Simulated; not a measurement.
# Tellurium, beta-Sn type under revPBE: from relaxation to bulk modulus

Aim: take tellurium in the beta-Sn type structure, relax it, solve it on a dense k-mesh, then scale the cell to 7 volumes from 88 to 112 % of the relaxed one and try a fit of the equation of state. Spin polarisation is left out. The k-meshes are 11×11×8 for the relaxation; 19×19×10 for the dense run; 13×13×7 for the volumes.

Computed with an electronic-structure code (DFT revPBE, plane waves (420 eV) with PAW, scalar-relativistic; the PAW data stem from PBE, with regenerated cores, unless a step says otherwise).

## (1) The system as given

Symmetry: I4_1/amd, No. 141, tetragonal system. The conventional cell has a = 6.053 Å, b = 6.053 Å, c = 3.305 Å, α = 90.00°, β = 90.00°, γ = 90.00°. Around Te (site symmetry -4m2) lie 6 Te at 3.14 to 3.31 Å.

Structure file:

```xyz
2
Lattice="-3.0267 3.0267 1.6526 3.0267 -3.0267 1.6526 3.0267 3.0267 -1.6526" Properties=species:S:1:pos:R:3 pbc="T T T"
Te    0.0000    0.0000    0.0000
Te    0.0000    3.0267    0.8263
```

## (2) Relaxing cell and atoms

Input file input.yaml:

```yaml
crystal:
  lattice:
    - [-3.0267059219, 3.0267059219, 1.6525814334]
    - [3.0267059219, -3.0267059219, 1.6525814334]
    - [3.0267059219, 3.0267059219, -1.6525814334]
  atoms:
    - { symbol: Te, position: [0.0, 0.0, 0.0] }
    - { symbol: Te, position: [0.75, 0.25, 0.5] }
hamiltonian:
  xc: revpbe
  pseudopotentials:
    kind: paw
    paw:
      Te: "pseudopotentials/Te.paw"
basis:
  ecutwfc: 420
  fft_grid_basis: typed
kpoints:
  mp_grid: { grid: [11, 11, 8], shift: [0, 0, 0] }
magnetization:
  spin_polarized: false
scf:
  occupations: { method: fermi_dirac, width: 0.1 }
relax:
  max_steps: 60
  f_tol: 0.01
  cell: {}
output:
  write_density: true
  write_potential: true
  elf: true
  volumetric_format: npy
```

What it wrote, cut to the lines that bear on the results:

```text
Warning: crystal.symmetry: narrowed to the stabiliser of the k-point mesh — unitary ops 16 → 4; excluded 12 operations that carry a point of the 11×11×8 mesh (shift [0, 0, 0]) off the mesh (the run samples exactly the mesh kpoints.mp_grid names, as under crystal.symmetry.detect: false, [...]
Warning: RAYON_NUM_THREADS=2 ignored (pool sized by the plan → 2); use --threads N
[...]
Pseudopotentials: kind: paw
Pseudopotential: Te, paw, valence charge 16, recommended cutoff 420 eV (normal), <dir>
Functional definition: revPBE
[...]
Crystal: 2 atoms, lattice volume = 60.557 Å³
Basis set: ecut = 420 eV, 1173 PW (Γ), exchange–correlation on 64×64×64 points (8 copies of the dense FFT grid, shifted against one another)
Bands: 20, of which v1, the nominal top of the filled ones, is band 16 counted from 1 (15 counted from 0)
Symmetry: 4 space group operations
k-points: 270 of 968
[...]
SCF iter   1: F=—  HF=-13971.974817 eV  |F-HF|=—  |Δ(HF+E_count)|=         —  Δρ=2.04e-3  dr2=2.80e-3  ethr=1.77e-3  ⟨swp⟩=6.1  Hψ=27150  notcnv=0
[...]
relax step   1: F+E_penalty+E_count = -13971.97379881 eV  Δ(F+E_penalty+E_count) = +0.000e0 eV  max|allowed force component| = 2.855e-3 eV/Å  Δτ_max = 0.0000 Å  P = +4.319 GPa  Ω = 60.557 Å³  (6 SCF iters, dr2 threshold 1.00e-7 eV, accepted)
[...]
relax step  12: F+E_penalty+E_count = -13972.16091921 eV  Δ(F+E_penalty+E_count) = -5.593e-3 eV  max|allowed force component| = 2.451e-2 eV/Å  Δτ_max = 0.0053 Å  P = +0.185 GPa  Ω = 65.357 Å³  energy of the carried Pulay correction = -7.265e-4 eV  (5 SCF iters, dr2 threshold 2.00e-7 eV, accepted)
[...]
WARN: The input density's exchange-correlation potential varies sharply where the density is thin. Do not read a vacuum level from v_tot or v_xc, or from such a field of the output density. On a cell that repeats whose density bears no net charge and no dipole along the vacuum's axis use [...]
SCF converged after 8 iterations
Free energy (F): -13972.443805 eV
[...]
E sigma→0 (E₀):  -13972.433213 eV
Entropy (-TS):   -0.021183 eV (-10.592 meV/atom)
Fermi energy:    3.019862 eV
[...]
--- Forces (eV/Å), atoms counted from 1 ---
  atom   1  Te     0.00410555    -0.00410555    -0.00000000
  atom   2  Te    -0.00410555     0.00410555     0.00000000
[...]
--- Stress (GPa, compression-positive) ---
        0.022604      -0.014314       0.006647
       -0.014314       0.022604       0.006647
        0.006647       0.006647      -0.004984
  P = ⅓ Tr σ = 0.0134 GPa (0.134 kbar)
--- Band table (eV; the first three rows and the last of 270) ---
  k-point 0: bands = ["-34.1948", "-34.1453", "-34.1183", "-34.1116", "-34.0320", "-33.9898", "-33.9408", "-33.9372", "-33.9328", "-33.9257", "-9.9355", "-7.1075", "-2.1101", "0.5297", "1.2686", "4.4052", "4.7404", "6.7260", "6.8943", "9.5729"]
[...]
--- Relaxed structure (42 steps of the walk, 41 accepted, 5 SCFs on fresh bases) ---
  F+E_penalty+E_count = -13972.44380464 eV   max|allowed force component| = 4.106e-3 eV/Å   (the final SCF, on the basis selected at the relaxed cell)
  cell:  # Å, volume = 117.1596 Å³
    - [-4.9972714814637245, 4.604358526618221, 1.578746300814376]
    - [4.604358526618221, -4.9972714814637245, 1.578746300814376]
    - [4.1504805200839066, 4.1504805200839066, -2.2983670972161594]
  atoms:
    - { symbol: Te, position: [0.08153302526724977, -0.08153302526724977, 0.0] }
    - { symbol: Te, position: [0.6684669747327505, 0.33153302526724976, 0.5000000000000002] }
```

Wall time 8 min (2 threads of Arm Neoverse V1, shared host); peak memory 0.8 GiB.

The walk, from the log:

```
step  energy change (meV/atom)  largest force (eV/Å)  pressure (GPa)  volume (Å³/atom)  accepted
   1                      0.00                0.0029            4.32            30.278       yes
   3                    -42.61                0.0008           -0.49            33.120       yes
   5                    -54.55                0.0045            0.27            32.637       yes
   7                    -55.40                0.0184           -0.37            33.094       yes
   9                    -69.79                0.0670           -0.51            33.157       yes
  11                    -90.76                0.0117           -0.75            33.275       yes
  13                    -93.80                0.0047            0.08            32.714       yes
  15                    -94.02                0.0000           -0.01            32.709       yes
  17                   -103.81                0.0260            0.14            32.844       yes
  19                   -112.58                0.0484            0.09            33.125       yes
  21                   -164.78                0.1332            0.49            35.017       yes
  23                   -179.47                0.0504            0.66            35.946       yes
  25                   -195.99                0.0195            0.93            37.979       yes
  27                   -208.45                0.0317           -0.19            42.257       yes
  29                   -210.56                0.0085           -0.01            43.862       yes
  31                   -219.37                0.0013            0.41            43.847       yes
  33                   -226.78                0.0208            0.03            48.028       yes
  35                   -228.70                0.0006           -0.02            50.466       yes
  37                   -230.44                0.0003            0.07            50.248       yes
  39                   -232.64                0.0237            0.06            53.214       yes
  41                   -233.24                0.0197            0.02            56.710       yes
  43                   -233.52                0.0014            0.00            55.898       yes
  45                   -234.53                0.0004            0.02            56.768       yes
  47                   -235.00                0.0041            0.01            58.580       yes
```

Steps that repeat a cell are solved on a basis chosen anew, so their changes of energy are no gain of the relaxation.

Changes in the cell that was computed:

|  | before | after | change |
| --- | --- | --- | --- |
| a (Å) | 4.588 | 6.976 | +52.0 % |
| b (Å) | 4.588 | 6.976 | +52.0 % |
| c (Å) | 4.588 | 6.304 | +37.4 % |
| α (°) | 97.45 | 96.87 | -0.6 % |
| β (°) | 97.45 | 96.87 | -0.6 % |
| γ (°) | 137.78 | 153.43 | +11.4 % |
| volume (Å³/atom) | 30.278 | 58.580 | +93.5 % |
| shortest distance (Å) | 3.137 | 2.939 | -6.3 % |
| space group (spins left aside) | I4_1/amd | C2/c | changed |

## (3) Single point on a dense mesh

Input file input.yaml:

```yaml
crystal:
  lattice:
    - [-4.9972714815, 4.6043585266, 1.5787463008]
    - [4.6043585266, -4.9972714815, 1.5787463008]
    - [4.1504805201, 4.1504805201, -2.2983670972]
  atoms:
    - { symbol: Te, position: [0.0815330253, 0.9184669747, 1.0] }
    - { symbol: Te, position: [0.6684669747, 0.3315330253, 0.5] }
hamiltonian:
  xc: revpbe
  pseudopotentials:
    kind: paw
    paw:
      Te: "pseudopotentials/Te.paw"
basis:
  ecutwfc: 420
  fft_grid_basis: typed
kpoints:
  mp_grid: { grid: [19, 19, 10], shift: [0, 0, 0] }
magnetization:
  spin_polarized: false
scf:
  occupations: { method: fermi_dirac, width: 0.1 }
```

What it wrote, cut to the lines that bear on the results:

```text
Warning: RAYON_NUM_THREADS=2 ignored (pool sized by the plan → 2); use --threads N
[...]
Pseudopotentials: kind: paw
Pseudopotential: Te, paw, valence charge 16, recommended cutoff 420 eV (normal), <dir>
Functional definition: revPBE
[...]
Crystal: 2 atoms, lattice volume = 117.160 Å³
Basis set: ecut = 420 eV, 2301 PW (Γ)
Bands: 20, of which v1, the nominal top of the filled ones, is band 16 counted from 1 (15 counted from 0)
Symmetry: 4 space group operations
Space group: C2/c (ITA 15), of the structure as read, at distance tolerance 4.9e-5 Å
k-points: 960 of 3610
[...]
SCF iter   1: F=—  HF=-13972.421786 eV  |F-HF|=—  |Δ(HF+E_count)|=         —  Δρ=1.68e-3  dr2=2.57e-3  ethr=1.77e-3  ⟨swp⟩=6.9  Hψ=100084  notcnv=0
[...]
SCF iter   6: F=-13972.423130 eV  HF=-13972.423130 eV  |F-HF|=1.23e-8  |Δ(HF+E_count)|=   4.37e-8  Δρ=3.88e-6  dr2=1.56e-8  ethr=3.13e-10  ⟨swp⟩=3.0  Hψ=44118  notcnv=0
[...]
SCF converged after 6 iterations
Free energy (F): -13972.423130 eV
[...]
E sigma→0 (E₀):  -13972.408613 eV
Entropy (-TS):   -0.029035 eV (-14.518 meV/atom)
Fermi energy:    3.030864 eV
[...]
```

It took 41 s on 2 threads of Arm Neoverse V1, shared host; peak memory 1.6 GiB.

## (4) Equation of state: 88 %

Input file input.yaml:

```yaml
crystal:
  lattice:
    - [-4.7888051615, 4.4122829747, 1.512887275]
    - [4.4122829747, -4.7888051615, 1.512887275]
    - [3.9773389561, 3.9773389561, -2.2024883497]
  atoms:
    - { symbol: Te, position: [0.0815330253, 0.9184669747, 1.0] }
    - { symbol: Te, position: [0.6684669747, 0.3315330253, 0.5] }
hamiltonian:
  xc: revpbe
  pseudopotentials:
    kind: paw
    paw:
      Te: "pseudopotentials/Te.paw"
basis:
  ecutwfc: 420
  fft_grid_basis: typed
kpoints:
  mp_grid: { grid: [13, 13, 7], shift: [0, 0, 0] }
magnetization:
  spin_polarized: false
scf:
  occupations: { method: fermi_dirac, width: 0.1 }
  lower_state_search: "off"
output:
  stress: true
```

What it wrote, cut to the lines that bear on the results:

```text
Warning: RAYON_NUM_THREADS=2 ignored (pool sized by the plan → 2); use --threads N
[...]
Pseudopotentials: kind: paw
Pseudopotential: Te, paw, valence charge 16, recommended cutoff 420 eV (normal), <dir>
Functional definition: revPBE
[...]
Crystal: 2 atoms, lattice volume = 103.100 Å³
Basis set: ecut = 420 eV, 1989 PW (Γ)
Bands: 20, of which v1, the nominal top of the filled ones, is band 16 counted from 1 (15 counted from 0)
Symmetry: 4 space group operations
Space group: C2/c (ITA 15), of the structure as read, at distance tolerance 4.7e-5 Å
k-points: 322 of 1183
[...]
SCF iter   1: F=—  HF=-13972.246722 eV  |F-HF|=—  |Δ(HF+E_count)|=         —  Δρ=2.18e-3  dr2=4.87e-3  ethr=1.77e-3  ⟨swp⟩=7.0  Hψ=34110  notcnv=0
[...]
SCF iter   6: F=-13972.247798 eV  HF=-13972.247798 eV  |F-HF|=1.53e-8  |Δ(HF+E_count)|=   3.70e-8  Δρ=4.44e-6  dr2=2.01e-8  ethr=3.13e-10  ⟨swp⟩=5.1  Hψ=22488  notcnv=0
[...]
SCF converged after 6 iterations
Free energy (F): -13972.247798 eV
[...]
E sigma→0 (E₀):  -13972.232557 eV
Entropy (-TS):   -0.030482 eV (-15.241 meV/atom)
Fermi energy:    4.341036 eV
[...]
--- Stress (GPa, compression-positive) ---
        3.647353       2.702736       0.148198
        2.702736       3.647353       0.148198
        0.148198       0.148198       5.032971
  P = ⅓ Tr σ = 4.1092 GPa (41.092 kbar)
```

It took 16 s on 2 threads of Arm Neoverse V1, shared host; peak memory 0.74 GiB.

## (5) Equation of state: 92 %

input.yaml: that of step 4 with these lines changed.

```diff
@@ -2,5 +2,5 @@
   lattice:
-    - [-4.7888051615, 4.4122829747, 1.512887275]
-    - [4.4122829747, -4.7888051615, 1.512887275]
-    - [3.9773389561, 3.9773389561, -2.2024883497]
+    - [-4.8602904045, 4.4781476549, 1.5354710116]
+    - [4.4781476549, -4.8602904045, 1.5354710116]
+    - [4.0367109773, 4.0367109773, -2.2353661573]
   atoms:
```

What it wrote, cut to the lines that bear on the results:

```text
Warning: RAYON_NUM_THREADS=2 ignored (pool sized by the plan → 2); use --threads N
[...]
Pseudopotentials: kind: paw
Pseudopotential: Te, paw, valence charge 16, recommended cutoff 420 eV (normal), <dir>
Functional definition: revPBE
[...]
Crystal: 2 atoms, lattice volume = 107.787 Å³
Basis set: ecut = 420 eV, 2115 PW (Γ)
Bands: 20, of which v1, the nominal top of the filled ones, is band 16 counted from 1 (15 counted from 0)
Symmetry: 4 space group operations
Space group: C2/c (ITA 15), of the structure as read, at distance tolerance 4.8e-5 Å
k-points: 322 of 1183
[...]
SCF iter   1: F=—  HF=-13972.341506 eV  |F-HF|=—  |Δ(HF+E_count)|=         —  Δρ=1.98e-3  dr2=3.90e-3  ethr=1.77e-3  ⟨swp⟩=6.9  Hψ=33817  notcnv=0
[...]
SCF iter   6: F=-13972.342776 eV  HF=-13972.342776 eV  |F-HF|=1.57e-8  |Δ(HF+E_count)|=   9.45e-8  Δρ=4.71e-6  dr2=2.23e-8  ethr=3.13e-10  ⟨swp⟩=5.0  Hψ=22438  notcnv=0
[...]
SCF converged after 6 iterations
Free energy (F): -13972.342776 eV
[...]
E sigma→0 (E₀):  -13972.326450 eV
Entropy (-TS):   -0.032653 eV (-16.327 meV/atom)
Fermi energy:    3.855900 eV
[...]
--- Stress (GPa, compression-positive) ---
        2.135461       1.593381       0.096629
        1.593381       2.135461       0.096629
        0.096629       0.096629       3.076190
  P = ⅓ Tr σ = 2.4490 GPa (24.490 kbar)
```

Run time: 16 s. Hardware: 2 threads of Arm Neoverse V1, shared host; peak memory 0.76 GiB.

## (6) Equation of state: 96 %

input.yaml: that of step 5 with these lines changed.

```diff
@@ -2,5 +2,5 @@
   lattice:
-    - [-4.8602904045, 4.4781476549, 1.5354710116]
-    - [4.4781476549, -4.8602904045, 1.5354710116]
-    - [4.0367109773, 4.0367109773, -2.2353661573]
+    - [-4.9297325065, 4.5421298372, 1.5574092757]
+    - [4.5421298372, -4.9297325065, 1.5574092757]
+    - [4.0943860692, 4.0943860692, -2.2673042746]
   atoms:
@@ -26 +26,5 @@
   stress: true
+  write_density: true
+  write_potential: true
+  elf: true
+  volumetric_format: npy
```

What it wrote:

```text
Warning: RAYON_NUM_THREADS=2 ignored (pool sized by the plan → 2); use --threads N
Engine: dft, aarch64-unknown-linux-gnu
Pseudopotentials: kind: paw
Pseudopotential: Te, paw, valence charge 16, recommended cutoff 420 eV (normal), <dir>
Functional definition: revPBE
  parameter kappa = 1.245
  parameter beta = 0.06672455060314922
  exchange = pbe_x(kappa = kappa, mu = beta*pi^2/3)
  correlation = pbe_c(beta = beta)
Crystal: 2 atoms, lattice volume = 112.473 Å³
Basis set: ecut = 420 eV, 2215 PW (Γ)
Bands: 20, of which v1, the nominal top of the filled ones, is band 16 counted from 1 (15 counted from 0)
Symmetry: 4 space group operations
Space group: C2/c (ITA 15), of the structure as read, at distance tolerance 4.8e-5 Å
k-points: 322 of 1183
Non-local potential: Te, projectors of the file, l = 0: 2, l = 1: 2, l = 2: 2, l = 3: 2
PAW form: soft (Blöchl's): semilocal exchange-correlation on the pseudo side does not see the compensation charge
PAW frozen core: Te, regenerated for the run's functional, and the local potential with it (the file was generated under x = pbe(κ = 0.804, μ = 0.2195149727645171), c = pbe(β = 0.06672455060314922))
PAW one-centre angular grid: Te, 590 points (default); XC on 64 Gauss nodes
Initial density: superposition of atomic densities (neutral atoms: chi_scale 0, normalization atom), corrected by the library's trained network
Initial wavefunctions: pseudopotential atomic-orbital guess
Functional: x = revpbe(κ = 1.245, μ = 0.2195149727645171), c = pbe(β = 0.06672455060314922)
SCF iter   1: F=—  HF=-13972.393074 eV  |F-HF|=—  |Δ(HF+E_count)|=         —  Δρ=1.81e-3  dr2=3.14e-3  ethr=1.77e-3  ⟨swp⟩=6.9  Hψ=33668  notcnv=0
preconditioner: auto → LDOS  [metal: Δε(μ)=0.022 eV  Ē_g=8.891 eV  σ=0.100 eV  W_gap=0.05  n_scr=14 (ndim 8)  ℏωp=12.1 eV  f_vac=0.373  D(μ)=1.05/eV (n_scr^D=4)  β→1.0]
SCF iter   2: F=—  HF=-13972.394663 eV  |F-HF|=—  |Δ(HF+E_count)|=   1.59e-3  Δρ=7.62e-4  dr2=7.17e-4  ethr=9.83e-6  ⟨swp⟩=2.0  Hψ=15457  notcnv=0
SCF iter   3: F=—  HF=-13972.394338 eV  |F-HF|=—  |Δ(HF+E_count)|=   3.25e-4  Δρ=2.32e-4  dr2=6.37e-5  ethr=2.24e-6  ⟨swp⟩=2.0  Hψ=11622  notcnv=0
SCF iter   4: F=—  HF=-13972.394351 eV  |F-HF|=—  |Δ(HF+E_count)|=   1.27e-5  Δρ=9.15e-5  dr2=8.08e-6  ethr=1.99e-7  ⟨swp⟩=2.0  Hψ=11636  notcnv=0
SCF iter   5: F=—  HF=-13972.394349 eV  |F-HF|=—  |Δ(HF+E_count)|=   1.88e-6  Δρ=1.64e-5  dr2=3.65e-7  ethr=2.52e-8  ⟨swp⟩=2.0  Hψ=11636  notcnv=0
SCF iter   6: F=-13972.394349 eV  HF=-13972.394349 eV  |F-HF|=1.48e-8  |Δ(HF+E_count)|=   9.52e-8  Δρ=4.57e-6  dr2=2.09e-8  ethr=3.13e-10  ⟨swp⟩=11.5  Hψ=46209  notcnv=0
SCF 1 converged in 6 iterations: F = -13972.394349 eV  dr2 = 2.09e-8
SCF converged after 6 iterations
Free energy (F): -13972.394349 eV
Harris-Foulkes:  -13972.394349 eV  (|F-HF|=1.48e-8)
Internal energy: -13972.359635 eV  (E = F + TS)
E sigma→0 (E₀):  -13972.376992 eV
Entropy (-TS):   -0.034714 eV (-17.357 meV/atom)
Fermi energy:    3.413401 eV
--- Per-component energies (eV) ---
  E_band       = -697.980843
  E_kinetic    = 359.458788
  E_local      = -4568.944256  (includes V_loc(G=0)·N_el)
  E_nonlocal   = -622.185052
  E_hartree    = 2549.162122
  E_xc         = -247.968176
  E_vxc        = -206.673602  (∫ρ·V_xc dr)
  E_paw        = -9336.589455  (= ΣΔE_a)
  E_vpaw       = -757.955470  (= ΣTr[D̂ρ^β])
  E_aug_tail   = -0.000356  (compensation charges beyond the density's cutoff)
  E_ewald      = -2105.237608
  E_core_change = -0.055642  (= ΣΔE_core)
  E_smearing   = -0.034714  (= −TS)
  E_closure    = 0.000000  (closes the sum)
  Σ components = -13972.394349   (vs F -13972.394349, Δ=0.00e0)
--- Stress (GPa, compression-positive) ---
        0.930291       0.709957       0.052706
        0.709957       0.930291       0.052706
        0.052706       0.052706       1.520571
  P = ⅓ Tr σ = 1.1271 GPa (11.271 kbar)
--- Band table (eV; the first three rows and the last of 322) ---
  k-point 0: bands = ["-33.8705", "-33.8127", "-33.7833", "-33.7735", "-33.6951", "-33.6467", "-33.6038", "-33.5996", "-33.5958", "-33.5881", "-9.8047", "-6.7850", "-1.9537", "0.7640", "1.5604", "4.8000", "5.2257", "7.0509", "7.5383", "9.9539"]
  k-point 1: bands = ["-33.8681", "-33.8109", "-33.7917", "-33.7755", "-33.6897", "-33.6486", "-33.6035", "-33.5997", "-33.5943", "-33.5871", "-9.7081", "-7.0515", "-1.7272", "1.0818", "1.3268", "4.7490", "5.3120", "7.3787", "7.4111", "9.0792"]
  k-point 2: bands = ["-33.8607", "-33.8106", "-33.8055", "-33.7812", "-33.6788", "-33.6535", "-33.6027", "-33.6001", "-33.5906", "-33.5851", "-9.4221", "-7.6647", "-1.2190", "0.7544", "1.9862", "4.6634", "5.5652", "6.9705", "7.8488", "8.0978"]
  k-point 321: bands = ["-33.8481", "-33.8308", "-33.7979", "-33.7892", "-33.6686", "-33.6602", "-33.6017", "-33.6008", "-33.5867", "-33.5846", "-8.9573", "-8.3499", "-0.6711", "0.0063", "3.2458", "4.4755", "5.9605", "6.4566", "8.4018", "8.5102"]
```

Run time: 24 s. Hardware: 2 threads of Arm Neoverse V1, shared host; peak memory 0.77 GiB.

The maps below are laid out on this run's own conventional cell (a, b, c = 3.163, 13.395, 5.310 Å).

Density in a lattice plane of the grid's cell (edges 13.40 and 5.31 Å, at 0.000 of the third edge), which holds Te.

Ten even steps from '0' (0.00 e/Å³) to '9' (16.94 e/Å³):
```
000000000000000000000010
000000000000000000000000
000000000000000000001000
000000000000000000039200
000000000000000000001000
000000000000000000000000
000000000000000000000010
000000000000000000000293
```
Columns run along the first of these edges and rows up along the second, over one cell in 24 and 8 even steps from the bottom left corner. Atoms in the plane (fractional): Te at (0.92, 1.00), Te at (0.83, 0.50).

ELF in the same plane.

Ten even steps from ' ' (0.00) to '@' (0.86):
```
@@%%==          ..::--::..            ==##++--++
==--                              --==++++**++++
            ..::--::..          ==%%%%++--++##==
..          ::==++==::          **@@%%::  ::####
            ..::--::..          ==%%%%++--++##==
==--                              --==++++**++++
@@%%==          ..::--::..            ==##++--++
%%@@**          ::==++==::          ..####::::::
```
Columns run along the first of these edges and rows up along the second, over one cell in 24 and 8 even steps from the bottom left corner. Atoms in the plane (fractional): Te at (0.92, 1.00), Te at (0.83, 0.50).

Both are smooth fields of the valence electrons: close to the nuclei they are not physical.

The highest ELF values outside the cores: 0.88 beside Te, off the lines to its neighbours, 1.5 Å from Te.

[end of part 1 of 2]
